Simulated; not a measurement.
# Fe3Bi: a trial structure relaxed, part 3 of 4

Aim: relax Fe3Bi from this start, BiF3 (D0_3) type (Fm-3m, No. 225), and see where it ends.

DFT PBE, scalar-relativistic, plane waves, PAW. Earlier steps stand in the parts before.

## Step 5: Full relaxation

Contents of input.yaml:

```yaml
crystal:
  lattice:
    - [0.0, 3.095037049, 3.095037049]
    - [3.095037049, 0.0, 3.095037049]
    - [3.095037049, 3.095037049, 0.0]
  atoms:
    - { symbol: Fe, position: [0.5, 0.5, 0.5], spin: 2.63 }
    - { symbol: Fe, position: [0.25, 0.25, 0.25], spin: 2.63 }
    - { symbol: Fe, position: [0.75, 0.75, 0.75], spin: 2.63 }
    - { symbol: Bi, position: [0.0, 0.0, 0.0] }
basis:
  ecutwfc: 420
kpoints:
  mp_grid: { grid: [14, 14, 14] }
hamiltonian:
  xc: pbe
scf:
  occupations: { method: gaussian, width: 0.1 }
output:
  forces: true
  stress: true
  eigenvalues: true
  populations: true
magnetization:
  spin_polarized: true
relax:
  adjacent_minimum: "off"
  f_tol: 0.01
  max_steps: 80
  cell: { stress_tol: 0.05 }
```

Command:

```sh
dft run input.yaml --threads 1 --pin off --max-ram 2560MiB --backend cpu --events-out ev --progress --plain --runs-dir out
```

The log of the run:

```text
Warning: RAYON_NUM_THREADS=1 ignored (pool sized by the plan → 1); use --threads N
Engine: dft, aarch64-unknown-linux-gnu
Pseudopotentials: kind: paw
Pseudopotential: Fe, paw, valence charge 16, recommended cutoff 420 eV (normal), Fe.paw
Pseudopotential: Bi, paw, valence charge 15, recommended cutoff 420 eV (normal), Bi.paw
Functional definition: PBE
  parameter kappa = 0.804
  parameter beta = 0.06672455060314922
  exchange = pbe_x(kappa = kappa, mu = beta*pi^2/3)
  correlation = pbe_c(beta = beta)
Crystal: 4 atoms, lattice volume = 59.296 Å³
Basis set: ecut = 420 eV, 1139 PW (Γ), exchange–correlation on 60×60×60 points (8 copies of the dense FFT grid, shifted against one another)
Bands: 43, of which v1, the nominal top of the filled ones, is band 32 counted from 1 (31 counted from 0)
Symmetry: 48 space group operations
Space group: Fm-3m (ITA 225), of the structure as read, at distance tolerance 3.9e-5 Å
Magnetic group: BNS 225.116 (UNI 1618), of the structure as read, at distance tolerance 3.9e-5 Å
k-points: 104 of 2744
Non-local potential: Fe, projectors of the file, l = 0: 3, l = 1: 2, l = 2: 3, l = 3: 1
Non-local potential: Bi, projectors of the file, l = 0: 2, l = 1: 2, l = 2: 2, l = 3: 2
PAW form: soft (Blöchl's): semilocal exchange-correlation on the pseudo side does not see the compensation charge
PAW one-centre angular grid: Fe, 590 points (default); XC on 64 Gauss nodes
PAW one-centre angular grid: Bi, 590 points (default); XC on 64 Gauss nodes
Initial density: superposition of atomic densities (chi_scale 0.1, normalization cell)
Starting moments: Σ|m| = 7.89 μB on 3 of 4 sites
Initial wavefunctions: pseudopotential atomic-orbital guess
Functional: x = pbe(κ = 0.804, μ = 0.2195149727645171), c = pbe(β = 0.06672455060314922)
iter 1 solved again at ethr=1.57e-3 eV; its pass at ethr=3.10e-3 eV (dr2=9.90e-1 eV) is discarded
SCF iter   1: F=—  HF=-25833.767488 eV  |F-HF|=—  |Δ(HF+E_count)|=         —  Δρ=4.14e-2 (↑1.60e-2 ↓4.14e-2)  dr2=9.96e-1  dr2_m=3.12e-1  M=7.502 μB ∫|m|=7.757 μB  β_m=0.30  ethr=1.57e-3  ⟨swp⟩=1.3  Hψ=42236  notcnv=0
Mixer restart at iter 1: flushing history
preconditioner: auto → Kerker (q_TF=auto, 2.756 Å⁻¹)  [metal: Δε(μ)=0.002 eV  Ē_g=12.218 eV  σ=0.100 eV  W_gap=0.01  n_scr=14 (ndim 8)  ℏωp=30.1 eV  f_vac=0.000  D(μ)=3.54/eV (n_scr^D=26)]
spin=Collinear: Kerker preconditioning applied to the charge; magnetization (m = ρ↑ − ρ↓) channel mixes plain (no charge-response kernel on spin).
SCF iter   2: F=—  HF=-25834.408107 eV  |F-HF|=—  |Δ(HF+E_count)|=   6.41e-1  Δρ=2.62e-2 (↑1.86e-2 ↓2.62e-2)  dr2=6.57e-1  dr2_m=1.95e-1  M=7.465 μB ∫|m|=7.772 μB  β_m=0.60  ethr=1.57e-3  ⟨swp⟩=2.0  Hψ=11266  notcnv=0
SCF iter   3: F=—  HF=-25835.944703 eV  |F-HF|=—  |Δ(HF+E_count)|=    1.54e0  Δρ=1.34e-2 (↑1.01e-2 ↓1.34e-2)  dr2=3.45e-1  dr2_m=3.60e-2  M=7.326 μB ∫|m|=7.728 μB  β_m=0.80  ethr=1.04e-3  ⟨swp⟩=3.2  Hψ=16209  notcnv=0  defer=3
SCF iter   4: F=—  HF=-25836.281360 eV  |F-HF|=—  |Δ(HF+E_count)|=   3.37e-1  Δρ=1.01e-2 (↑8.50e-3 ↓1.01e-2)  dr2=2.09e-1  dr2_m=1.12e-2  M=7.220 μB ∫|m|=7.667 μB  β_m=0.90  ethr=5.48e-4  ⟨swp⟩=2.0  Hψ=12334  notcnv=0  defer=725
SCF iter   5: F=—  HF=-25836.277116 eV  |F-HF|=—  |Δ(HF+E_count)|=         —  Δρ=9.44e-3 (↑9.44e-3 ↓4.71e-3)  dr2=6.13e-2  dr2_m=8.54e-3  M=7.113 μB ∫|m|=7.555 μB  β_m=0.90  ethr=3.32e-4  ⟨swp⟩=2.5  Hψ=14006  notcnv=0  defer=724
Mixer restart at iter 5: flushing history
SCF iter   6: F=—  HF=-25836.289562 eV  |F-HF|=—  |Δ(HF+E_count)|=   1.24e-2  Δρ=8.18e-3 (↑8.18e-3 ↓5.37e-3)  dr2=6.46e-2  dr2_m=1.75e-3  M=7.144 μB ∫|m|=7.585 μB  β_m=0.69  ethr=9.73e-5  ⟨swp⟩=2.3  Hψ=18899  notcnv=0  defer=731
SCF iter   7: F=—  HF=-25836.268533 eV  |F-HF|=—  |Δ(HF+E_count)|=   2.10e-2  Δρ=1.46e-3 (↑1.46e-3 ↓7.11e-4)  dr2=1.63e-3  dr2_m=1.70e-4  M=7.129 μB ∫|m|=7.568 μB  β_m=0.72  ethr=9.73e-5  ⟨swp⟩=2.1  Hψ=15940  notcnv=0  defer=731
SCF iter   8: F=—  HF=-25836.268475 eV  |F-HF|=—  |Δ(HF+E_count)|=   5.74e-5  Δρ=3.87e-4 (↑3.44e-4 ↓3.87e-4)  dr2=3.14e-4  dr2_m=4.07e-6  M=7.128 μB ∫|m|=7.568 μB  β_m=0.62  ethr=2.59e-6  ⟨swp⟩=2.0  Hψ=15363  notcnv=0  defer=731
SCF iter   9: F=—  HF=-25836.268393 eV  |F-HF|=—  |Δ(HF+E_count)|=   8.24e-5  Δρ=2.34e-4 (↑2.34e-4 ↓2.09e-4)  dr2=5.11e-5  dr2_m=2.07e-6  M=7.130 μB ∫|m|=7.569 μB  β_m=0.76  ethr=4.99e-7  ⟨swp⟩=2.0  Hψ=14661  notcnv=0  defer=731
SCF iter  10: F=—  HF=-25836.268412 eV  |F-HF|=—  |Δ(HF+E_count)|=   1.95e-5  Δρ=9.58e-5 (↑6.35e-5 ↓9.58e-5)  dr2=6.43e-6  dr2_m=9.10e-7  M=7.129 μB ∫|m|=7.568 μB  β_m=0.83  ethr=8.11e-8  ⟨swp⟩=2.0  Hψ=12606  notcnv=0  defer=731
SCF iter  11: F=—  HF=-25836.268414 eV  |F-HF|=—  |Δ(HF+E_count)|=   2.11e-6  Δρ=4.75e-5 (↑1.26e-5 ↓4.75e-5)  dr2=1.62e-6  dr2_m=2.29e-7  M=7.129 μB ∫|m|=7.568 μB  β_m=0.91  ethr=1.02e-8  ⟨swp⟩=2.0  Hψ=15273  notcnv=0  defer=731
SCF iter  12: F=—  HF=-25836.268415 eV  |F-HF|=—  |Δ(HF+E_count)|=   1.99e-7  Δρ=4.76e-6 (↑4.76e-6 ↓3.87e-6)  dr2=1.93e-8  dr2_m=1.82e-10  M=7.129 μB ∫|m|=7.568 μB  β_m=0.93  ethr=2.57e-9  ⟨swp⟩=2.0  Hψ=11107  notcnv=0  defer=731
SCF iter  13: F=-25836.268415 eV  HF=-25836.268415 eV  |F-HF|=5.01e-8  |Δ(HF+E_count)|=   2.85e-9  Δρ=6.95e-6 (↑2.70e-6 ↓6.95e-6)  dr2=5.47e-8  dr2_m=2.75e-9  M=7.129 μB ∫|m|=7.568 μB  ethr=3.06e-11  ⟨swp⟩=7.5  Hψ=37580  notcnv=0
SCF 1 converged in 13 iterations: F = -25836.268415 eV  dr2 = 5.47e-8
relax step   1: F+E_penalty+E_count = -25836.26841464 eV  Δ(F+E_penalty+E_count) = +0.000e0 eV  max|allowed force component| = 2.891e-18 eV/Å  Δτ_max = 0.0000 Å  P = +0.325 GPa  Ω = 59.296 Å³  (13 SCF iters, dr2 threshold 1.00e-7 eV, accepted)
Crystal: 4 atoms, lattice volume = 59.481 Å³
Basis set: ecut = 420 eV, 1211 PW (Γ), exchange–correlation on 60×60×60 points (8 copies of the dense FFT grid, shifted against one another)
Initial density: handed on by an earlier stage of this run
Starting moments: Σ|m| = 7.89 μB on 3 of 4 sites; this step starts from the density that it was given
Initial wavefunctions: those handed on with the density
iter 1 solved again at ethr=2.35e-7 eV; its pass at ethr=3.10e-3 eV (dr2=1.48e-4 eV) is discarded
SCF iter   1: F=—  HF=-25836.268496 eV  |F-HF|=—  |Δ(HF+E_count)|=         —  Δρ=6.96e-4 (↑6.96e-4 ↓2.43e-4)  dr2=1.47e-4  dr2_m=9.97e-5  M=7.141 μB ∫|m|=7.583 μB  β_m=0.65  ethr=2.35e-7  ⟨swp⟩=2.1  Hψ=37215  notcnv=0
preconditioner: auto → Kerker (q_TF=auto, 2.266 Å⁻¹)  [metal: Δε(μ)=0.004 eV  Ē_g=12.755 eV  σ=0.100 eV  W_gap=0.02  n_scr=14 (ndim 8)  ℏωp=30.1 eV  f_vac=0.000  D(μ)=3.04/eV (n_scr^D=26)]
spin=Collinear: Kerker preconditioning applied to the charge; magnetization (m = ρ↑ − ρ↓) channel mixes plain (no charge-response kernel on spin).
SCF iter   2: F=—  HF=-25836.268432 eV  |F-HF|=—  |Δ(HF+E_count)|=   6.45e-5  Δρ=2.57e-4 (↑1.51e-4 ↓2.57e-4)  dr2=5.33e-5  dr2_m=4.82e-6  M=7.140 μB ∫|m|=7.582 μB  β_m=0.44  ethr=2.33e-7  ⟨swp⟩=2.0  Hψ=14600  notcnv=0
SCF iter   3: F=—  HF=-25836.268449 eV  |F-HF|=—  |Δ(HF+E_count)|=   1.76e-5  Δρ=1.67e-4 (↑1.37e-4 ↓1.67e-4)  dr2=5.97e-6  dr2_m=1.20e-5  M=7.142 μB ∫|m|=7.584 μB  β_m=0.72  ethr=8.45e-8  ⟨swp⟩=2.0  Hψ=14162  notcnv=0
SCF iter   4: F=—  HF=-25836.268486 eV  |F-HF|=—  |Δ(HF+E_count)|=   3.64e-5  Δρ=9.10e-5 (↑1.99e-5 ↓9.10e-5)  dr2=7.47e-6  dr2_m=8.72e-7  M=7.144 μB ∫|m|=7.586 μB  β_m=0.86  ethr=9.47e-9  ⟨swp⟩=2.2  Hψ=14415  notcnv=0
SCF iter   5: F=—  HF=-25836.268492 eV  |F-HF|=—  |Δ(HF+E_count)|=   6.10e-6  Δρ=8.27e-5 (↑8.27e-5 ↓2.02e-5)  dr2=1.95e-6  dr2_m=9.26e-7  M=7.145 μB ∫|m|=7.588 μB  β_m=0.72  ethr=9.47e-9  ⟨swp⟩=2.0  Hψ=15342  notcnv=0
SCF iter   6: F=—  HF=-25836.268490 eV  |F-HF|=—  |Δ(HF+E_count)|=   2.01e-6  Δρ=2.56e-5 (↑2.56e-5 ↓2.22e-5)  dr2=8.36e-7  dr2_m=3.47e-8  M=7.146 μB ∫|m|=7.588 μB  β_m=0.86  ethr=3.09e-9  ⟨swp⟩=2.0  Hψ=15413  notcnv=0
SCF iter   7: F=—  HF=-25836.268491 eV  |F-HF|=—  |Δ(HF+E_count)|=   8.96e-7  Δρ=6.92e-6 (↑6.92e-6 ↓4.19e-6)  dr2=1.84e-8  dr2_m=1.27e-8  M=7.145 μB ∫|m|=7.587 μB  β_m=0.93  ethr=1.33e-9  ⟨swp⟩=2.5  Hψ=15559  notcnv=0
SCF iter   8: F=-25836.268490 eV  HF=-25836.268491 eV  |F-HF|=1.26e-7  |Δ(HF+E_count)|=  5.89e-10  Δρ=1.19e-5 (↑3.39e-6 ↓1.19e-5)  dr2=1.34e-7  dr2_m=1.20e-8  M=7.145 μB ∫|m|=7.587 μB  ethr=2.92e-11  ⟨swp⟩=1.3  Hψ=24274  notcnv=0
SCF 2 converged in 8 iterations: F = -25836.268490 eV  dr2 = 1.34e-7
relax step   2: F+E_penalty+E_count = -25836.26849045 eV  Δ(F+E_penalty+E_count) = -7.581e-5 eV  max|allowed force component| = 3.296e-17 eV/Å  Δτ_max = 0.0000 Å  P = -0.039 GPa  Ω = 59.481 Å³  energy of the carried Pulay correction = -9.015e-5 eV  (8 SCF iters, dr2 threshold 2.65e-7 eV, accepted)
Initial wavefunctions: pseudopotential atomic-orbital guess (no wavefunctions were taken with the density)
iter 1 solved again at ethr=2.79e-8 eV; its pass at ethr=3.10e-3 eV (dr2=1.76e-5 eV) is discarded
SCF iter   1: F=—  HF=-25836.268491 eV  |F-HF|=—  |Δ(HF+E_count)|=         —  Δρ=1.38e-4 (↑1.38e-4 ↓9.46e-5)  dr2=6.68e-7  dr2_m=2.54e-7  M=7.145 μB ∫|m|=7.588 μB  β_m=0.65  ethr=2.79e-8  ⟨swp⟩=4.0  Hψ=61379  notcnv=0
preconditioner: auto → Kerker (q_TF=auto, 2.266 Å⁻¹)  [metal: Δε(μ)=0.004 eV  Ē_g=12.753 eV  σ=0.100 eV  W_gap=0.02  n_scr=14 (ndim 8)  ℏωp=30.1 eV  f_vac=0.000  D(μ)=3.03/eV (n_scr^D=26)]
spin=Collinear: Kerker preconditioning applied to the charge; magnetization (m = ρ↑ − ρ↓) channel mixes plain (no charge-response kernel on spin).
SCF iter   2: F=—  HF=-25836.268578 eV  |F-HF|=—  |Δ(HF+E_count)|=   8.68e-5  Δρ=4.91e-5 (↑4.91e-5 ↓3.40e-5)  dr2=8.83e-8  dr2_m=3.14e-8  M=7.145 μB ∫|m|=7.588 μB  β_m=0.65  ethr=1.06e-9  ⟨swp⟩=1.1  Hψ=9021  notcnv=0
SCF iter   3: F=—  HF=-25836.268590 eV  |F-HF|=—  |Δ(HF+E_count)|=   1.21e-5  Δρ=2.38e-6 (↑2.38e-6 ↓1.44e-6)  dr2=3.60e-9  dr2_m=3.93e-10  M=7.145 μB ∫|m|=7.588 μB  β_m=0.53  ethr=1.40e-10  ⟨swp⟩=2.1  Hψ=10141  notcnv=0
SCF iter   4: F=—  HF=-25836.268590 eV  |F-HF|=—  |Δ(HF+E_count)|=   1.88e-7  Δρ=7.50e-7 (↑4.72e-7 ↓7.50e-7)  dr2=1.48e-10  dr2_m=1.67e-10  M=7.145 μB ∫|m|=7.588 μB  β_m=0.77  ethr=5.72e-12  ⟨swp⟩=2.0  Hψ=15416  notcnv=0
SCF iter   5: F=—  HF=-25836.268590 eV  |F-HF|=—  |Δ(HF+E_count)|=  6.66e-10  Δρ=4.31e-7 (↑3.77e-7 ↓4.31e-7)  dr2=1.16e-10  dr2_m=6.87e-11  M=7.145 μB ∫|m|=7.588 μB  β_m=0.88  ethr=1.00e-12  ⟨swp⟩=2.1  Hψ=11408  notcnv=0
SCF iter   6: F=—  HF=-25836.268590 eV  |F-HF|=—  |Δ(HF+E_count)|=  1.38e-10  Δρ=3.73e-7 (↑3.73e-7 ↓1.81e-7)  dr2=1.22e-10  dr2_m=7.71e-12  M=7.145 μB ∫|m|=7.588 μB  β_m=0.74  ethr=1.00e-12  ⟨swp⟩=2.0  Hψ=11281  notcnv=0
SCF iter   7: F=—  HF=-25836.268590 eV  |F-HF|=—  |Δ(HF+E_count)|=  4.00e-11  Δρ=1.50e-7 (↑1.50e-7 ↓6.97e-8)  dr2=1.09e-11  dr2_m=3.52e-12  M=7.145 μB ∫|m|=7.588 μB  β_m=0.84  ethr=1.00e-12  ⟨swp⟩=2.0  Hψ=10135  notcnv=0
SCF iter   8: F=—  HF=-25836.268590 eV  |F-HF|=—  |Δ(HF+E_count)|=  3.64e-12  Δρ=5.11e-8 (↑4.51e-8 ↓5.11e-8)  dr2=3.47e-12  dr2_m=3.38e-14  M=7.145 μB ∫|m|=7.588 μB  β_m=0.92  ethr=1.00e-12  ⟨swp⟩=1.0  Hψ=8944  notcnv=0
SCF iter   9: F=—  HF=-25836.268590 eV  |F-HF|=—  |Δ(HF+E_count)|=    0.00e0  Δρ=2.74e-8 (↑1.21e-8 ↓2.74e-8)  dr2=6.81e-13  dr2_m=4.95e-14  M=7.145 μB ∫|m|=7.588 μB  β_m=0.96  ethr=1.00e-12  ⟨swp⟩=1.0  Hψ=8944  notcnv=0
SCF iter  10: F=-25836.268590 eV  HF=-25836.268590 eV  |F-HF|=0.00e0  |Δ(HF+E_count)|=  7.28e-12  Δρ=4.33e-8 (↑8.05e-9 ↓4.33e-8)  dr2=1.83e-12  dr2_m=1.73e-13  M=7.145 μB ∫|m|=7.588 μB  ethr=1.00e-12  ⟨swp⟩=2.1  Hψ=25340  notcnv=0
SCF 3 converged in 10 iterations: F = -25836.268590 eV  dr2 = 1.83e-12
relax step   3: F+E_penalty+E_count = -25836.26858992 eV  Δ(F+E_penalty+E_count) = -9.947e-5 eV  max|allowed force component| = 1.908e-17 eV/Å  Δτ_max = 0.0000 Å  P = -0.040 GPa  Ω = 59.481 Å³  stress off target by 3.97e-2 GPa  SCF on the basis re-selected at this cell (its energy is not comparable with the rows above)  (10 SCF iters)
basis re-selected at this cell: Δ(F+E_penalty+E_count) = -9.947e-5 eV, ΔP = -0.001 GPa vs the last step (what re-selecting the basis moved, of the pressure what is left beyond the Pulay correction that the steps carried, after the strain that the cell walked since its last selection, with what the two solves' SCF thresholds leave and, on support functions, any second-order correction that the steps lacked; it is no measure of the basis error at this ecutwfc). This SCF's stress stands 3.97e-2 GPa from its target on what of the cell is left free (relax.cell.stress_tol is 5.00e-2 GPa) and its largest allowed force component is 1.91e-17 eV/Å (relax.f_tol is 1.00e-2 eV/Å): within both
SCF converged after 10 iterations
Magnetization: 7.1453 μB (35.0726 up, 27.9274 down)
Absolute magnetization: 7.5874 μB (∫|ρ↑−ρ↓|, with the PAW one-centre terms)
Spin contamination: 0.1436 ħ² per cell (⟨S²⟩ above its minimum at these occupations)
Per-site moments (μB) at R_I (Å): [(2.787150478524063, 1.1068043928535394), (2.256436932338666, 1.1068043928535394), (2.2564369323386657, 1.1068043928535394), (-0.0038720741523577346, 1.1068043928535394)]
Free energy (F): -25836.268590 eV
Harris-Foulkes:  -25836.268590 eV  (|F-HF|=0.00e0)
Internal energy: -25836.253448 eV  (E = F + TS)
E sigma→0 (E₀):  -25836.261019 eV
Entropy (-TS):   -0.015142 eV (-3.785 meV/atom)
Fermi energy:    17.449371 eV
--- Per-component energies (eV) ---
  E_band       = -695.057413
  E_kinetic    = 1354.822186
  E_local      = -8019.334100  (includes V_loc(G=0)·N_el)
  E_nonlocal   = 1230.924602
  E_hartree    = 3267.011533
  E_xc         = -501.205539
  E_vxc        = -595.150177  (∫ρ·V_xc dr)
  E_paw        = -14773.820398  (= ΣΔE_a)
  E_vpaw       = -1200.345109  (= ΣTr[D̂ρ^β])
  E_aug_tail   = 0.002109  (compensation charges beyond the density's cutoff)
  E_ewald      = -8394.653841
  E_smearing   = -0.015142  (= −TS)
  E_closure    = -0.000000  (closes the sum)
  Σ components = -25836.268590   (vs F -25836.268590, Δ=0.00e0)
--- Forces (eV/Å), atoms counted from 1 ---
  atom   1  Fe     0.00000000     0.00000000    -0.00000000
  atom   2  Fe     0.00000000     0.00000000     0.00000000
  atom   3  Fe    -0.00000000    -0.00000000    -0.00000000
  atom   4  Bi    -0.00000000     0.00000000     0.00000000
  max |Σ_I F_I| component: 6.94e-18 eV/Å
--- Stress (GPa, compression-positive) ---
       -0.039742       0.000000       0.000000
       -0.000000      -0.039742       0.000000
        0.000000       0.000000      -0.039742
  P = ⅓ Tr σ = -0.0397 GPa (-0.397 kbar)
--- Band table (eV; the first three rows and the last of 208) ---
  k-point 0 ↑: bands = ["-71.2109", "-70.4757", "-70.4716", "-37.2640", "-37.2640", "-37.2640", "-36.5691", "-36.5691", "-36.5691", "-36.5467", "-36.5467", "-36.5467", "-5.6433", "-5.6433", "-5.6433", "-5.5786", "-5.5786", "4.1858", "13.1590", "13.1590", "13.1590", "13.5610", "13.5610", "14.4634", "14.4634", "14.4634", "15.6070", "15.6070", "16.1286", "16.1286", "16.1286", "16.1969", "16.1969", "16.8366", "19.9105", "19.9105", "19.9105", "21.8412", "21.8412", "21.8412", "23.1491", "23.2288", "23.2288"]
  k-point 1 ↑: bands = ["-71.2108", "-70.4756", "-70.4716", "-37.2641", "-37.2641", "-37.2640", "-36.5688", "-36.5688", "-36.5686", "-36.5472", "-36.5469", "-36.5469", "-5.6434", "-5.6429", "-5.6429", "-5.5783", "-5.5783", "4.2318", "13.0076", "13.1054", "13.1054", "13.6468", "13.6468", "14.4503", "14.4563", "14.4563", "15.6008", "15.6008", "16.0433", "16.0700", "16.0700", "16.2207", "16.2207", "16.9304", "19.7682", "19.8425", "19.8425", "21.5834", "21.8658", "21.8658", "23.1799", "23.2760", "23.2760"]
  k-point 2 ↑: bands = ["-71.2108", "-70.4755", "-70.4718", "-37.2642", "-37.2642", "-37.2640", "-36.5679", "-36.5679", "-36.5673", "-36.5487", "-36.5477", "-36.5477", "-5.6438", "-5.6417", "-5.6417", "-5.5776", "-5.5776", "4.3660", "12.6085", "13.0119", "13.0119", "13.8315", "13.8315", "14.4022", "14.4386", "14.4386", "15.5833", "15.5833", "15.8388", "15.9618", "15.9618", "16.2287", "16.2287", "17.1572", "19.2903", "19.6888", "19.6888", "21.5741", "21.8162", "21.8162", "23.1778", "23.5281", "23.5281"]
  k-point 103 ↓: bands = ["-67.9924", "-67.9180", "-67.9176", "-34.1669", "-34.1493", "-34.1387", "-34.0777", "-34.0483", "-34.0476", "-34.0376", "-34.0329", "-34.0275", "-5.6394", "-5.6318", "-5.6186", "-5.5860", "-5.5731", "5.7584", "11.7423", "12.2577", "12.9181", "15.2292", "15.9783", "16.0977", "16.3816", "16.8897", "16.9578", "16.9911", "17.7302", "18.1628", "18.2018", "18.2217", "18.3500", "18.6885", "18.8548", "18.8758", "21.5630", "23.4466", "23.6270", "24.5831", "27.7722", "28.0831", "29.5409"]
--- Relaxed structure (2 steps of the walk, 2 accepted, 1 SCFs on fresh bases) ---
  F+E_penalty+E_count = -25836.26858992 eV   max|allowed force component| = 1.908e-17 eV/Å   (the final SCF, on the basis selected at the relaxed cell)
  cell:  # Å, volume = 59.4811 Å³
    - [-2.3884556404198075e-35, 3.0982487958994, 3.0982487958994]
    - [3.0982487958994, -3.1846075205597433e-35, 3.0982487958994]
    - [3.0982487958994, 3.0982487958994, -3.662298648643705e-35]
  atoms:
    - { symbol: Fe, position: [0.49999999999999994, 0.49999999999999994, 0.49999999999999994] }
    - { symbol: Fe, position: [0.24999999999999997, 0.24999999999999997, 0.24999999999999997] }
    - { symbol: Fe, position: [0.75, 0.75, 0.75] }
    - { symbol: Bi, position: [2.8257102682966352e-36, -2.9168622124352366e-36, -2.6028944048467216e-36] }
--- Löwdin populations: 4 sites ---
  site symbol       q [e]    m [muB]
     0     Fe     15.5953     2.8042
     1     Fe     15.6911     2.2663
     2     Fe     15.6911     2.2663
     3     Bi     15.3356    -0.0045
  spilling = 0.010902 (of n_electrons = 63.000000)
```

It took 2.1 min on 1 thread of Arm Neoverse V1, shared host; peak memory 0.64 GiB.

The steps of the relaxation:

| step | E - E(step 1) (eV/cell) | largest force component (eV/Å) | pressure (GPa) | volume (Å³) |
| --- | --- | --- | --- | --- |
| 1 | 0.0000 | 0.0000 | 0.33 | 59.30 |
| 2 | -0.0001 | 0.0000 | -0.04 | 59.48 |
| 3 | -0.0002 | 0.0000 | -0.04 | 59.48 |

Step 1 is the start. Step 3 repeats the geometry before it on a plane-wave basis chosen anew for that cell, so its energy need not be comparable with the rows above.

Lengths and angles in the start's conventional setting:

|  | before | after | change |
| --- | --- | --- | --- |
| a (Å) | 6.190 | 6.196 | +0.1 % |
| b (Å) | 6.190 | 6.196 | +0.1 % |
| c (Å) | 6.190 | 6.196 | +0.1 % |
| volume (Å³/atom) | 14.82 | 14.87 | +0.3 % |
| shortest distance (Å) | 2.680 | 2.683 | +0.1 % |
| space group (0.01 Å) | Fm-3m | Fm-3m | same |

The run keeps the 48 symmetry operations of the start, so it could not have lowered the symmetry.

Site by site:

| atom | moment in the atom's sphere (μB) | Löwdin electrons |
| --- | --- | --- |
| Fe1 | 2.79 | 15.60 |
| Fe2 | 2.26 | 15.69 |
| Fe3 | 2.26 | 15.69 |
| Bi4 | 0.00 | 15.34 |

The Löwdin counts miss 0.69 of the 63 electrons, which the atomic orbitals do not span, so they are no charges.

(Continued in part 4 of 4.)
